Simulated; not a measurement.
# Si5H10 (SMILES [SiH2]1[SiH2][SiH2][SiH2][SiH2]1): revPBE/6-31G(d) (spherical functions)

What is the vertical ionisation energy of Si5H10 at revPBE/6-31G* (spherical functions)? 

Program for the calculation: unnamed code.

37 further runs of the same task are left out: 6 that didn't finish, 31 set aside as unsound or not needed.

### Step 1. The molecule

Si5H10 has 15 atoms, charge 0, and is taken as a singlet. SMILES: `[SiH2]1[SiH2][SiH2][SiH2][SiH2]1`. The coordinates come from a PBE0-D4/def2-TZVP relaxation. This is one conformer, not always the lowest.

Bond lengths: Si1–Si2 2.341 Å, Si2–Si3 2.341 Å, Si3–Si4 2.346 Å, Si1–Si5 2.350 Å, Si4–Si5 2.358 Å, Si1–H6 1.491 Å, Si1–H7 1.489 Å, Si2–H8 1.488 Å, Si2–H9 1.491 Å, Si3–H10 1.489 Å, Si3–H11 1.491 Å, Si4–H12 1.490 Å, Si4–H13 1.489 Å, Si5–H14 1.489 Å, Si5–H15 1.490 Å. Some angles: Si1–Si2–Si3 100.9°, Si2–Si1–Si5 103.6°, Si2–Si3–Si4 102.6°, Si3–Si4–Si5 105.3°, Si1–Si5–Si4 105.6°, Si1–Si2–H8 114.0°, Si1–Si2–H9 109.3°, Si3–Si2–H8 114.3°, Si3–Si2–H9 109.1°, Si2–Si1–H6 108.2°.

### Step 2. The energy at revPBE/6-31G(d) (spherical functions)

Input file job.yaml:

```yaml
crystal:
  periodic: [false, false, false]
  atoms:
    - {symbol: Si, position_ang: [-1.084060, 1.459050, 0.707660]}
    - {symbol: Si, position_ang: [-0.059090, -0.250640, 1.935200]}
    - {symbol: Si, position_ang: [1.685310, -0.847370, 0.493250]}
    - {symbol: Si, position_ang: [0.606660, -0.977730, -1.585910]}
    - {symbol: Si, position_ang: [-1.132210, 0.611030, -1.483210]}
    - {symbol: H, position_ang: [-0.194180, 2.654660, 0.740620]}
    - {symbol: H, position_ang: [-2.428560, 1.852980, 1.210560]}
    - {symbol: H, position_ang: [0.385250, 0.161940, 3.294480]}
    - {symbol: H, position_ang: [-1.000910, -1.399120, 2.063570]}
    - {symbol: H, position_ang: [2.395090, -2.100510, 0.869400]}
    - {symbol: H, position_ang: [2.671440, 0.270290, 0.461680]}
    - {symbol: H, position_ang: [0.014450, -2.335600, -1.746080]}
    - {symbol: H, position_ang: [1.530020, -0.729740, -2.727130]}
    - {symbol: H, position_ang: [-0.952370, 1.690690, -2.492650]}
    - {symbol: H, position_ang: [-2.436840, -0.059940, -1.741430]}
basis:
  gaussian:
    orbitals: 6-31G_st_-spherical.json
accuracy: high
output: {orbitals: {seedname: orbitals}}
total_charge: 0
hamiltonian:
  xc: {name: revPBE}
```

The basis set 6-31G* is read from a file made from the Basis Set Exchange's data (not shown).

Launch:

```
$ dft run job.yaml --threads 1 --pin off --max-ram 3480MiB --events-out events.jsonl --progress --plain --runs-dir runs
```

The log of the run:

```text
Warning: RAYON_NUM_THREADS=1 ignored (pool sized by the plan → 1); use --threads N
Functional definition: revPBE
  name "revPBE"
  parameter kappa = 1.245
  parameter beta = 0.06672455060314922
  exchange = pbe_x(kappa = kappa, mu = beta*pi^2/3)
  correlation = pbe_c(beta = beta)
2595 factors; integrals over basis functions are off by at most 5.3e-9 eV
mean field evaluation 1: about -39538.9901 eV, gradient 1.7e1 eV
mean field evaluation 2: about -39539.9462 eV, gradient 1.0e1 eV
mean field evaluation 4: about -39540.3990 eV, gradient 4.4e-1 eV
mean field evaluation 8: about -39540.3747 eV, gradient 2.4e-2 eV
mean field evaluation 16: about -39540.3747 eV, gradient 1.0e-5 eV
mean field -39540.37471635 eV, -1453.0819693972 hartree, gradient 5.9e-8 eV, S^2 0.000000; 0 other end points of the search recorded, 0 dependent functions left out
reference -39540.37472308 eV, -1453.0819696445 hartree; 40, 40 occupied and 70, 70 virtual orbitals, 2595 factors
Total energy: -39540.37472308 eV, -1453.0819696445 hartree
```

Wall time 20 s (1 thread of Arm Neoverse V2, shared host); peak memory 0.37 GiB.

### Step 3. The doublet cation at the same level

Edit job.yaml of step 2 so:

```diff
@@ -21,6 +21,10 @@
     orbitals: 6-31G_st_-spherical.json
-accuracy: high
-output: {orbitals: {seedname: orbitals}}
-total_charge: 0
+total_charge: 1
+magnetization:
+  spin_polarized: true
+  initial_magnetization: 1
 hamiltonian:
   xc: {name: revPBE}
+accuracy: high
+output:
+  orbitals: {seedname: orbitals}
```

The basis set 6-31G* is read from a file made from the Basis Set Exchange's data (not shown).

Launch:

```
$ dft run job.yaml --threads 1 --pin off --max-ram 3480MiB --events-out events.jsonl --progress --plain --runs-dir runs
```

The log of the run:

```text
Warning: RAYON_NUM_THREADS=1 ignored (pool sized by the plan → 1); use --threads N
[... 6 set-up lines as earlier in the session ...]
2592 factors; integrals over basis functions are off by at most 5.3e-9 eV
mean field evaluation 1: about -39529.5940 eV, gradient 1.4e1 eV
mean field evaluation 2: about -39527.6692 eV, gradient 1.9e1 eV
mean field evaluation 4: about -39530.6204 eV, gradient 8.1e0 eV
mean field evaluation 8: about -39531.4518 eV, gradient 1.3e0 eV
mean field evaluation 16: about -39531.4427 eV, gradient 5.5e-2 eV
mean field evaluation 32: about -39531.4427 eV, gradient 2.0e-7 eV
mean field evaluation 64: about -39531.2965 eV, gradient 1.5e0 eV
mean field -39531.44274701 eV, -1452.7537255783 hartree, gradient 2.3e-8 eV, S^2 0.752764; 8 other end points of the search recorded, 0 dependent functions left out
reference -39531.44275363 eV, -1452.7537258217 hartree; 40, 39 occupied and 70, 71 virtual orbitals, 2592 factors
Total energy: -39531.44275363 eV, -1452.7537258217 hartree
```

Wall time 75 s (1 thread of Arm Neoverse V2, shared host); peak memory 0.51 GiB.

### Step 4. Results

Level: revPBE/6-31G* (spherical functions).

| quantity | value |
| --- | --- |
| singlet Si5H10: total energy | -1453.08197 Eh |
| singlet Si5H10: HOMO energy | -6.56 eV |
| singlet Si5H10: LUMO energy | -1.33 eV |
| singlet Si5H10: HOMO–LUMO gap | 5.23 eV |
| doublet cation: total energy | -1452.75373 Eh |
| doublet cation: HOMO energy (highest over α and β) | -11.30 eV |
| doublet cation: LUMO energy (lowest over α and β) | -11.28 eV |
| doublet cation: ⟨S²⟩ | 0.753 |
| vertical ionisation energy (to the doublet cation) | 8.932 eV |

What this shows: Removing an electron at fixed nuclei costs 8.93 eV (206 kcal/mol). −ε(HOMO) before ionisation, 6.56 eV, is 2.38 eV below this ionisation energy.
